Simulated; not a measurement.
# Ge5Br: one candidate of a structure search, part 3 of 4

The task: take a trial cell of Ge5Br to zero force and stress.

DFT PBE, scalar-relativistic, plane waves, PAW. The steps go on from the part before.

## Step 4: Final relaxation

The end of the coarse run is made exact in the group found at a tolerance of 0.06 Å and reduced to its primitive cell.

File input.yaml:

```yaml
crystal:
  lattice:
    - [6.4794754089, 0.0, 0.0]
    - [-3.2397377044, 5.6113903073, 0.0]
    - [0.0, 0.0, 9.4708562298]
  atoms:
    - { symbol: Ge, position: [0.6666666667, 0.3333333333, 0.0762326051] }
    - { symbol: Ge, position: [0.4627003289, 0.5372996711, 0.1806724782] }
    - { symbol: Ge, position: [0.4627003289, 0.9254006579, 0.1806724782] }
    - { symbol: Ge, position: [0.0745993421, 0.5372996711, 0.1806724782] }
    - { symbol: Ge, position: [0.6666666667, 0.3333333333, 0.8280556975] }
    - { symbol: Br, position: [0.3333333333, 0.6666666667, 0.4464608926] }
basis:
  ecutwfc: 420
kpoints:
  mp_grid: { grid: [6, 6, 4] }
hamiltonian:
  xc: pbe
scf:
  occupations: { method: gaussian, width: 0.1 }
output:
  forces: true
  stress: true
  eigenvalues: true
relax:
  adjacent_minimum: "off"
  f_tol: 0.01
  max_steps: 80
  cell: { stress_tol: 0.05 }
```

Launch:

```console
> dft run input.yaml --threads 1 --pin off --max-ram 2560MiB --backend cpu --events-out ev --progress --plain --runs-dir out
```

The log of the run:

```text
Warning: RAYON_NUM_THREADS=1 ignored (pool sized by the plan → 1); use --threads N
Engine: dft, x86_64-unknown-linux-gnu
Pseudopotentials: kind: paw
Pseudopotential: Ge, paw, valence charge 14, recommended cutoff 420 eV (normal), Ge.paw
Pseudopotential: Br, paw, valence charge 7, recommended cutoff 420 eV (normal), Br.paw
Functional definition: PBE
  parameter kappa = 0.804
  parameter beta = 0.06672455060314922
  exchange = pbe_x(kappa = kappa, mu = beta*pi^2/3)
  correlation = pbe_c(beta = beta)
Crystal: 6 atoms, lattice volume = 344.350 Å³
Basis set: ecut = 420 eV, 6763 PW (Γ), exchange–correlation on 90×90×128 points (8 copies of the dense FFT grid, shifted against one another)
Bands: 47, of which v1, the nominal top of the filled ones, is band 39 counted from 1 (38 counted from 0)
Symmetry: 6 space group operations
Space group: P3m1 (ITA 156), of the structure as read, at distance tolerance 7.0e-5 Å
k-points: 24 of 144 (time reversal used)
Non-local potential: Ge, projectors of the file, l = 0: 2, l = 1: 2, l = 2: 3, l = 3: 1
Non-local potential: Br, projectors of the file, l = 0: 2, l = 1: 2, l = 2: 2
PAW form: soft (Blöchl's): semilocal exchange-correlation on the pseudo side does not see the compensation charge
PAW one-centre angular grid: Ge, 590 points (default); XC on 64 Gauss nodes
PAW one-centre angular grid: Br, 110 points (default); XC on 64 Gauss nodes
Initial density: superposition of atomic densities (neutral atoms: chi_scale 0, normalization atom), corrected by the library's trained network
Initial wavefunctions: pseudopotential atomic-orbital guess
Functional: x = pbe(κ = 0.804, μ = 0.2195149727645171), c = pbe(β = 0.06672455060314922)
SCF iter   1: F=—  HF=-24253.580980 eV  |F-HF|=—  |Δ(HF+E_count)|=         —  Δρ=5.20e-3  dr2=3.08e-1  ethr=1.77e-3  ⟨swp⟩=6.8  Hψ=4257  notcnv=0
preconditioner: auto → LDOS  [metal: Δε(μ)=0.006 eV  Ē_g=6.875 eV  σ=0.100 eV  W_gap=0.03  n_scr=54 (ndim 8)  ℏωp=10.0 eV  f_vac=0.463  D(μ)=5.41/eV (n_scr^D=22)  β→1.0]
SCF iter   2: F=—  HF=-24253.537577 eV  |F-HF|=—  |Δ(HF+E_count)|=   4.34e-2  Δρ=3.34e-3  dr2=1.12e-1  ethr=4.00e-4  ⟨swp⟩=2.6  Hψ=1738  notcnv=0  defer=60
SCF iter   3: F=—  HF=-24253.521965 eV  |F-HF|=—  |Δ(HF+E_count)|=   1.56e-2  Δρ=7.67e-4  dr2=5.53e-3  ethr=1.45e-4  ⟨swp⟩=2.0  Hψ=1469  notcnv=0  defer=60
SCF iter   4: F=—  HF=-24253.522010 eV  |F-HF|=—  |Δ(HF+E_count)|=   4.56e-5  Δρ=3.68e-4  dr2=1.38e-3  ethr=7.18e-6  ⟨swp⟩=2.1  Hψ=1864  notcnv=0  defer=60
SCF iter   5: F=—  HF=-24253.521904 eV  |F-HF|=—  |Δ(HF+E_count)|=   1.06e-4  Δρ=1.38e-4  dr2=1.90e-4  ethr=1.79e-6  ⟨swp⟩=2.0  Hψ=1536  notcnv=0  defer=60
SCF iter   6: F=—  HF=-24253.521929 eV  |F-HF|=—  |Δ(HF+E_count)|=   2.47e-5  Δρ=5.63e-5  dr2=2.21e-5  ethr=2.46e-7  ⟨swp⟩=2.0  Hψ=1538  notcnv=0  defer=60
SCF iter   7: F=—  HF=-24253.521895 eV  |F-HF|=—  |Δ(HF+E_count)|=   3.36e-5  Δρ=2.70e-5  dr2=5.40e-6  ethr=2.87e-8  ⟨swp⟩=2.3  Hψ=1872  notcnv=0  defer=60
SCF iter   8: F=—  HF=-24253.521896 eV  |F-HF|=—  |Δ(HF+E_count)|=   3.49e-7  Δρ=1.04e-5  dr2=1.24e-6  ethr=7.02e-9  ⟨swp⟩=2.0  Hψ=1983  notcnv=0  defer=60
SCF iter   9: F=—  HF=-24253.521896 eV  |F-HF|=—  |Δ(HF+E_count)|=   2.42e-9  Δρ=3.60e-6  dr2=1.64e-7  ethr=1.61e-9  ⟨swp⟩=2.0  Hψ=1504  notcnv=0  defer=60
SCF iter  10: F=-24253.521896 eV  HF=-24253.521896 eV  |F-HF|=1.31e-8  |Δ(HF+E_count)|=   2.15e-8  Δρ=1.22e-6  dr2=2.22e-8  ethr=1.30e-10  ⟨swp⟩=10.8  Hψ=4184  notcnv=0
SCF 1 converged in 10 iterations: F = -24253.521896 eV  dr2 = 2.22e-8
relax step   1: F+E_penalty+E_count = -24253.52189559 eV  Δ(F+E_penalty+E_count) = +0.000e0 eV  max|allowed force component| = 1.121e-1 eV/Å  Δτ_max = 0.0000 Å  P = +0.092 GPa  Ω = 344.350 Å³  (10 SCF iters, dr2 threshold 1.00e-7 eV, accepted)
[... from here on, the SCF cycles and remarks between the steps are left out ...]
relax step   2: F+E_penalty+E_count = -24253.53488449 eV  Δ(F+E_penalty+E_count) = -1.299e-2 eV  max|allowed force component| = 9.531e-2 eV/Å  Δτ_max = 0.0351 Å  P = +0.050 GPa  Ω = 347.343 Å³  energy of the carried Pulay correction = -1.742e-4 eV  (6 SCF iters, dr2 threshold 6.00e-7 eV, accepted)
relax step   3: F+E_penalty+E_count = -24253.54366775 eV  Δ(F+E_penalty+E_count) = -8.783e-3 eV  max|allowed force component| = 8.486e-2 eV/Å  Δτ_max = 0.0434 Å  P = -0.036 GPa  Ω = 349.231 Å³  energy of the carried Pulay correction = -2.833e-4 eV  (6 SCF iters, dr2 threshold 5.68e-7 eV, accepted)
relax step   4: F+E_penalty+E_count = -24253.54741673 eV  Δ(F+E_penalty+E_count) = -3.749e-3 eV  max|allowed force component| = 7.440e-2 eV/Å  Δτ_max = 0.0269 Å  P = +0.025 GPa  Ω = 344.995 Å³  energy of the carried Pulay correction = -3.768e-5 eV  (6 SCF iters, dr2 threshold 4.50e-7 eV, accepted)
relax step   5: F+E_penalty+E_count = -24253.56369972 eV  Δ(F+E_penalty+E_count) = -1.628e-2 eV  max|allowed force component| = 1.654e-1 eV/Å  Δτ_max = 0.1421 Å  P = +0.049 GPa  Ω = 329.643 Å³  energy of the carried Pulay correction = +8.784e-4 eV  (8 SCF iters, dr2 threshold 3.46e-7 eV, accepted)
relax step   6: F+E_penalty+E_count = -24253.58849822 eV  Δ(F+E_penalty+E_count) = -2.480e-2 eV  max|allowed force component| = 2.066e-1 eV/Å  Δτ_max = 0.1779 Å  P = +0.078 GPa  Ω = 311.740 Å³  energy of the carried Pulay correction = +2.001e-3 eV  (8 SCF iters, dr2 threshold 6.00e-7 eV, accepted)
relax step   7: F+E_penalty+E_count = -24253.62014862 eV  Δ(F+E_penalty+E_count) = -3.165e-2 eV  max|allowed force component| = 2.694e-1 eV/Å  Δτ_max = 0.1920 Å  P = +0.150 GPa  Ω = 294.133 Å³  energy of the carried Pulay correction = +3.167e-3 eV  (8 SCF iters, dr2 threshold 6.00e-7 eV, accepted)
relax step   8: F+E_penalty+E_count = -24253.66345040 eV  Δ(F+E_penalty+E_count) = -4.330e-2 eV  max|allowed force component| = 2.811e-1 eV/Å  Δτ_max = 0.1955 Å  P = +0.115 GPa  Ω = 279.613 Å³  energy of the carried Pulay correction = +4.178e-3 eV  (9 SCF iters, dr2 threshold 6.00e-7 eV, accepted)
relax step   9: F+E_penalty+E_count = -24253.72056256 eV  Δ(F+E_penalty+E_count) = -5.711e-2 eV  max|allowed force component| = 2.469e-1 eV/Å  Δτ_max = 0.1916 Å  P = +0.082 GPa  Ω = 266.989 Å³  energy of the carried Pulay correction = +5.096e-3 eV  (8 SCF iters, dr2 threshold 6.00e-7 eV, accepted)
relax step  10: F+E_penalty+E_count = -24253.79531314 eV  Δ(F+E_penalty+E_count) = -7.475e-2 eV  max|allowed force component| = 2.290e-1 eV/Å  Δτ_max = 0.1978 Å  P = -0.030 GPa  Ω = 256.191 Å³  energy of the carried Pulay correction = +5.912e-3 eV  (8 SCF iters, dr2 threshold 6.00e-7 eV, accepted)
relax step  11: F+E_penalty+E_count = -24253.91080461 eV  Δ(F+E_penalty+E_count) = -1.155e-1 eV  max|allowed force component| = 6.474e-1 eV/Å  Δτ_max = 0.1950 Å  P = +0.151 GPa  Ω = 243.657 Å³  energy of the carried Pulay correction = +6.897e-3 eV  (7 SCF iters, dr2 threshold 6.00e-7 eV, accepted)
relax step  12: F+E_penalty+E_count = -24254.01223071 eV  Δ(F+E_penalty+E_count) = -1.014e-1 eV  max|allowed force component| = 5.606e-1 eV/Å  Δτ_max = 0.1946 Å  P = -0.379 GPa  Ω = 239.863 Å³  energy of the carried Pulay correction = +7.204e-3 eV  (7 SCF iters, dr2 threshold 6.00e-7 eV, accepted)
relax step  13: F+E_penalty+E_count = -24254.20178020 eV  Δ(F+E_penalty+E_count) = -1.895e-1 eV  max|allowed force component| = 6.579e-1 eV/Å  Δτ_max = 0.1973 Å  P = -0.005 GPa  Ω = 227.623 Å³  energy of the carried Pulay correction = +8.220e-3 eV  (7 SCF iters, dr2 threshold 6.00e-7 eV, accepted)
relax step  14: F+E_penalty+E_count = -24254.38315088 eV  Δ(F+E_penalty+E_count) = -1.814e-1 eV  max|allowed force component| = 7.332e-1 eV/Å  Δτ_max = 0.1959 Å  P = -0.006 GPa  Ω = 220.559 Å³  energy of the carried Pulay correction = +8.827e-3 eV  (7 SCF iters, dr2 threshold 6.00e-7 eV, accepted)
relax step  15: F+E_penalty+E_count = -24254.57095872 eV  Δ(F+E_penalty+E_count) = -1.878e-1 eV  max|allowed force component| = 7.210e-1 eV/Å  Δτ_max = 0.1936 Å  P = -0.022 GPa  Ω = 214.532 Å³  energy of the carried Pulay correction = +9.356e-3 eV  (7 SCF iters, dr2 threshold 6.00e-7 eV, accepted)
relax step  16: F+E_penalty+E_count = -24254.79392125 eV  Δ(F+E_penalty+E_count) = -2.230e-1 eV  max|allowed force component| = 8.771e-1 eV/Å  Δτ_max = 0.1954 Å  P = -0.650 GPa  Ω = 212.745 Å³  energy of the carried Pulay correction = +9.515e-3 eV  (8 SCF iters, dr2 threshold 6.00e-7 eV, accepted)
relax step  17: F+E_penalty+E_count = -24255.07757871 eV  Δ(F+E_penalty+E_count) = -2.837e-1 eV  max|allowed force component| = 1.010e0 eV/Å  Δτ_max = 0.1983 Å  P = -1.345 GPa  Ω = 208.578 Å³  energy of the carried Pulay correction = +9.890e-3 eV  (8 SCF iters, dr2 threshold 6.00e-7 eV, accepted)
relax step  18: F+E_penalty+E_count = -24255.44647533 eV  Δ(F+E_penalty+E_count) = -3.689e-1 eV  max|allowed force component| = 1.047e0 eV/Å  Δτ_max = 0.1978 Å  P = -1.865 GPa  Ω = 202.537 Å³  energy of the carried Pulay correction = +1.044e-2 eV  (9 SCF iters, dr2 threshold 6.00e-7 eV, accepted)
relax step  19: F+E_penalty+E_count = -24255.78444075 eV  Δ(F+E_penalty+E_count) = -3.380e-1 eV  max|allowed force component| = 1.055e0 eV/Å  Δτ_max = 0.1993 Å  P = -1.616 GPa  Ω = 194.851 Å³  energy of the carried Pulay correction = +1.117e-2 eV  (9 SCF iters, dr2 threshold 6.00e-7 eV, accepted)
relax step  20: F+E_penalty+E_count = -24256.00942872 eV  Δ(F+E_penalty+E_count) = -2.250e-1 eV  max|allowed force component| = 3.038e-1 eV/Å  Δτ_max = 0.1947 Å  P = -1.332 GPa  Ω = 188.594 Å³  energy of the carried Pulay correction = +1.177e-2 eV  (7 SCF iters, dr2 threshold 6.00e-7 eV, accepted)
relax step  21: F+E_penalty+E_count = -24255.52684758 eV  Δ(F+E_penalty+E_count) = +4.826e-1 eV  max|allowed force component| = 1.661e0 eV/Å  Δτ_max = 0.1180 Å  P = +6.236 GPa  Ω = 161.475 Å³  energy of the carried Pulay correction = +1.454e-2 eV  (7 SCF iters, dr2 threshold 6.00e-7 eV, rejected (line search))
relax step  22: F+E_penalty+E_count = -24256.07973522 eV  Δ(F+E_penalty+E_count) = -7.031e-2 eV  max|allowed force component| = 2.115e-1 eV/Å  Δτ_max = 0.0739 Å  P = -0.468 GPa  Ω = 181.261 Å³  energy of the carried Pulay correction = +1.249e-2 eV  (12 SCF iters, accepted)
relax step  23: F+E_penalty+E_count = -24256.09012895 eV  Δ(F+E_penalty+E_count) = -1.039e-2 eV  max|allowed force component| = 1.770e-1 eV/Å  Δτ_max = 0.0981 Å  P = +0.176 GPa  Ω = 177.902 Å³  energy of the carried Pulay correction = +1.283e-2 eV  (6 SCF iters, dr2 threshold 6.00e-7 eV, accepted)
relax step  24: F+E_penalty+E_count = -24256.09507593 eV  Δ(F+E_penalty+E_count) = -4.947e-3 eV  max|allowed force component| = 4.114e-2 eV/Å  Δτ_max = 0.0459 Å  P = +0.004 GPa  Ω = 178.567 Å³  energy of the carried Pulay correction = +1.276e-2 eV  (6 SCF iters, dr2 threshold 6.00e-7 eV, accepted)
relax step  25: F+E_penalty+E_count = -24256.09538288 eV  Δ(F+E_penalty+E_count) = -3.069e-4 eV  max|allowed force component| = 8.227e-3 eV/Å  Δτ_max = 0.0023 Å  P = +0.014 GPa  Ω = 178.587 Å³  energy of the carried Pulay correction = +1.276e-2 eV  (5 SCF iters, dr2 threshold 1.06e-7 eV, accepted)
relax step  26: F+E_penalty+E_count = -24256.09603959 eV  Δ(F+E_penalty+E_count) = -6.567e-4 eV  max|allowed force component| = 2.503e-2 eV/Å  Δτ_max = 0.0073 Å  P = +0.023 GPa  Ω = 178.672 Å³  energy of the carried Pulay correction = +1.275e-2 eV  (7 SCF iters, dr2 threshold 1.59e-8 eV, accepted)
relax step  27: F+E_penalty+E_count = -24256.14903317 eV  Δ(F+E_penalty+E_count) = -5.299e-2 eV  max|allowed force component| = 3.564e-1 eV/Å  Δτ_max = 0.0868 Å  P = -0.236 GPa  Ω = 178.924 Å³  energy of the carried Pulay correction = +1.272e-2 eV  (9 SCF iters, dr2 threshold 3.92e-8 eV, accepted)
relax step  28: F+E_penalty+E_count = -24256.09675059 eV  Δ(F+E_penalty+E_count) = +5.228e-2 eV  max|allowed force component| = 2.300e-2 eV/Å  Δτ_max = 0.0833 Å  P = +0.022 GPa  Ω = 178.747 Å³  energy of the carried Pulay correction = +1.274e-2 eV  (8 SCF iters, dr2 threshold 6.00e-7 eV, rejected (line search))
relax step  29: F+E_penalty+E_count = -24256.15588597 eV  Δ(F+E_penalty+E_count) = -6.853e-3 eV  max|allowed force component| = 1.598e-1 eV/Å  Δτ_max = 0.0566 Å  P = +0.377 GPa  Ω = 177.714 Å³  energy of the carried Pulay correction = +1.285e-2 eV  (11 SCF iters, accepted)
relax step  30: F+E_penalty+E_count = -24256.17336985 eV  Δ(F+E_penalty+E_count) = -1.748e-2 eV  max|allowed force component| = 1.838e-2 eV/Å  Δτ_max = 0.0199 Å  P = -0.057 GPa  Ω = 178.569 Å³  energy of the carried Pulay correction = +1.276e-2 eV  (7 SCF iters, dr2 threshold 6.00e-7 eV, accepted)
relax step  31: F+E_penalty+E_count = -24256.17352780 eV  Δ(F+E_penalty+E_count) = -1.579e-4 eV  max|allowed force component| = 2.705e-3 eV/Å  Δτ_max = 0.0022 Å  P = -0.011 GPa  Ω = 178.402 Å³  energy of the carried Pulay correction = +1.278e-2 eV  (6 SCF iters, dr2 threshold 4.81e-8 eV, accepted)
relax step  32: F+E_penalty+E_count = -24256.16666290 eV  Δ(F+E_penalty+E_count) = +6.865e-3 eV  max|allowed force component| = 2.787e-3 eV/Å  Δτ_max = 0.0000 Å  P = -0.025 GPa  Ω = 178.402 Å³  stress off target by 2.49e-2 GPa  SCF on the basis re-selected at this cell (its energy is not comparable with the rows above)  (7 SCF iters)
basis re-selected at this cell: Δ(F+E_penalty+E_count) = +6.865e-3 eV, ΔP = -0.014 GPa vs the last step (what re-selecting the basis moved, of the pressure what is left beyond the Pulay correction that the steps carried, after the strain that the cell walked since its last selection, with what the two solves' SCF thresholds leave and, on support functions, any second-order correction that the steps lacked; it is no measure of the basis error at this ecutwfc). The dense FFT grid was sized anew with the basis: this SCF ran on 40×40×45 points, the steps before it on 45×45×64, so part of this shift can come from that change (see relax.cell in the input reference). This SCF's stress stands 2.49e-2 GPa from its target on what of the cell is left free (relax.cell.stress_tol is 5.00e-2 GPa) and its largest allowed force component is 2.79e-3 eV/Å (relax.f_tol is 1.00e-2 eV/Å): within both
SCF converged after 7 iterations
Free energy (F): -24256.166663 eV
Harris-Foulkes:  -24256.166663 eV  (|F-HF|=1.46e-11)
Internal energy: -24256.152274 eV  (E = F + TS)
E sigma→0 (E₀):  -24256.159468 eV
Entropy (-TS):   -0.014389 eV (-2.398 meV/atom)
Fermi energy:    4.567516 eV
--- Per-component energies (eV) ---
  E_band       = -992.638751
  E_kinetic    = 681.812356
  E_local      = -15351.969101  (includes V_loc(G=0)·N_el)
  E_nonlocal   = 2151.517738
  E_hartree    = 6750.596244
  E_xc         = -638.281583
  E_vxc        = -420.633859  (∫ρ·V_xc dr)
  E_paw        = -12334.279838  (= ΣΔE_a)
  E_vpaw       = -1554.559884  (= ΣTr[D̂ρ^β])
  E_aug_tail   = 0.001331  (compensation charges beyond the density's cutoff)
  E_ewald      = -5515.549421
  E_smearing   = -0.014389  (= −TS)
  E_closure    = -0.000000  (closes the sum)
  Σ components = -24256.166663   (vs F -24256.166663, Δ=0.00e0)
--- Forces (eV/Å), atoms counted from 1 ---
  atom   1  Ge    -0.00000000     0.00000000    -0.00068039
  atom   2  Ge    -0.00241321     0.00139327    -0.00013902
  atom   3  Ge    -0.00000000    -0.00278654    -0.00013902
  atom   4  Ge     0.00241321     0.00139327    -0.00013902
  atom   5  Ge    -0.00000000    -0.00000000     0.00150522
  atom   6  Br     0.00000000     0.00000000    -0.00040755
  max |Σ_I F_I| component: 2.35e-7 eV/Å
--- Stress (GPa, compression-positive) ---
       -0.024888       0.000000       0.000000
        0.000000      -0.024888       0.000000
        0.000000       0.000000      -0.024288
  P = ⅓ Tr σ = -0.0247 GPa (-0.247 kbar)
--- Band table (eV; the first three rows and the last of 24) ---
  k-point 0: bands = ["-19.8735", "-19.8221", "-19.8221", "-19.7830", "-19.7830", "-19.7761", "-19.7503", "-19.7503", "-19.7291", "-19.7136", "-19.7136", "-19.6775", "-19.6649", "-19.6428", "-19.6428", "-19.6193", "-19.6138", "-19.6138", "-19.5875", "-19.5875", "-19.5855", "-19.5855", "-19.5524", "-19.5188", "-19.5188", "-9.3125", "-6.8314", "-3.0198", "-2.6399", "-1.7474", "-1.7474", "0.0484", "2.1447", "2.5009", "2.5009", "2.7999", "2.7999", "4.0115", "4.0115", "6.8507", "7.1305", "7.1305", "7.8584", "9.5383", "9.5383", "10.0950", "10.3976"]
[... 3 lines left out ...]
--- Relaxed structure (31 steps of the walk, 29 accepted, 1 SCFs on fresh bases) ---
  F+E_penalty+E_count = -24256.16666290 eV   max|allowed force component| = 2.787e-3 eV/Å   (the final SCF, on the basis selected at the relaxed cell)
  cell:  # Å, volume = 178.4018 Å³
    - [5.739449101672269, -2.5570389805774978e-11, -2.1768718507587238e-16]
    - [-2.8697245508139893, 4.970508725788745, 1.4582276361130957e-17]
    - [-3.18186875143767e-16, -1.5909343756975723e-16, 6.2535717662153685]
  atoms:
    - { symbol: Ge, position: [0.6666666666666666, 0.33333333333333326, -0.056761267466414224] }
    - { symbol: Ge, position: [0.4851650329206266, 0.514834967079373, 0.23212441807622233] }
    - { symbol: Ge, position: [0.4851650329206268, 0.9703300658412537, 0.23212441807622233] }
    - { symbol: Ge, position: [0.029669934158746348, 0.514834967079373, 0.2321244180762223] }
    - { symbol: Ge, position: [0.6666666666666666, 0.33333333333333326, 0.5209930747887335] }
    - { symbol: Br, position: [0.33333333333333337, 0.6666666666666666, 0.7321615682490132] }
```

It took 17 min on 1 thread of Intel Xeon Platinum 8259CL at 2.50GHz (Skylake/Cascade Lake), shared host; peak memory 0.81 GiB.

The steps of the relaxation:

```
step  E - E(step 1) (eV/cell)  largest force component (eV/Å)  pressure (GPa)  volume (Å³)
   1                   0.0000                          0.1121            0.09       344.35
   2                  -0.0130                          0.0953            0.05       347.34
   3                  -0.0218                          0.0849           -0.04       349.23
   4                  -0.0255                          0.0744            0.02       344.99
   5                  -0.0418                          0.1654            0.05       329.64
   6                  -0.0666                          0.2066            0.08       311.74
   7                  -0.0983                          0.2694            0.15       294.13
   8                  -0.1416                          0.2811            0.12       279.61
   9                  -0.1987                          0.2469            0.08       266.99
  10                  -0.2734                          0.2290           -0.03       256.19
  11                  -0.3889                          0.6474            0.15       243.66
  12                  -0.4903                          0.5606           -0.38       239.86
  13                  -0.6799                          0.6579            0.00       227.62
  14                  -0.8613                          0.7332           -0.01       220.56
  15                  -1.0491                          0.7210           -0.02       214.53
  16                  -1.2720                          0.8771           -0.65       212.74
  17                  -1.5557                          1.0099           -1.34       208.58
  18                  -1.9246                          1.0468           -1.87       202.54
  19                  -2.2625                          1.0545           -1.62       194.85
  20                  -2.4875                          0.3038           -1.33       188.59
  21                  -2.0050                          1.6607            6.24       161.47
  22                  -2.5578                          0.2115           -0.47       181.26
  23                  -2.5682                          0.1770            0.18       177.90
  24                  -2.5732                          0.0411            0.00       178.57
  25                  -2.5735                          0.0082            0.01       178.59
  26                  -2.5741                          0.0250            0.02       178.67
  27                  -2.6271                          0.3564           -0.24       178.92
  28                  -2.5749                          0.0230            0.02       178.75
  29                  -2.6340                          0.1598            0.38       177.71
  30                  -2.6515                          0.0184           -0.06       178.57
  31                  -2.6516                          0.0027           -0.01       178.40
  32                  -2.6448                          0.0028           -0.02       178.40
```

Step 1 is the start. Step 32 repeats the geometry before it on a plane-wave basis chosen anew for that cell, so its energy need not be comparable with the rows above. Steps 21, 28 were tried and not accepted.

|  | before | after | change |
| --- | --- | --- | --- |
| a (Å) | 6.479 | 5.739 | -11.4 % |
| b (Å) | 6.479 | 5.739 | -11.4 % |
| c (Å) | 9.471 | 6.254 | -34.0 % |
| volume (Å³/atom) | 57.39 | 29.73 | -48.2 % |
| shortest distance (Å) | 2.350 | 2.553 | +8.6 % |
| space group (0.01 Å) | P3m1 | P-6m2 | changed |

(Continued in part 4 of 4.)
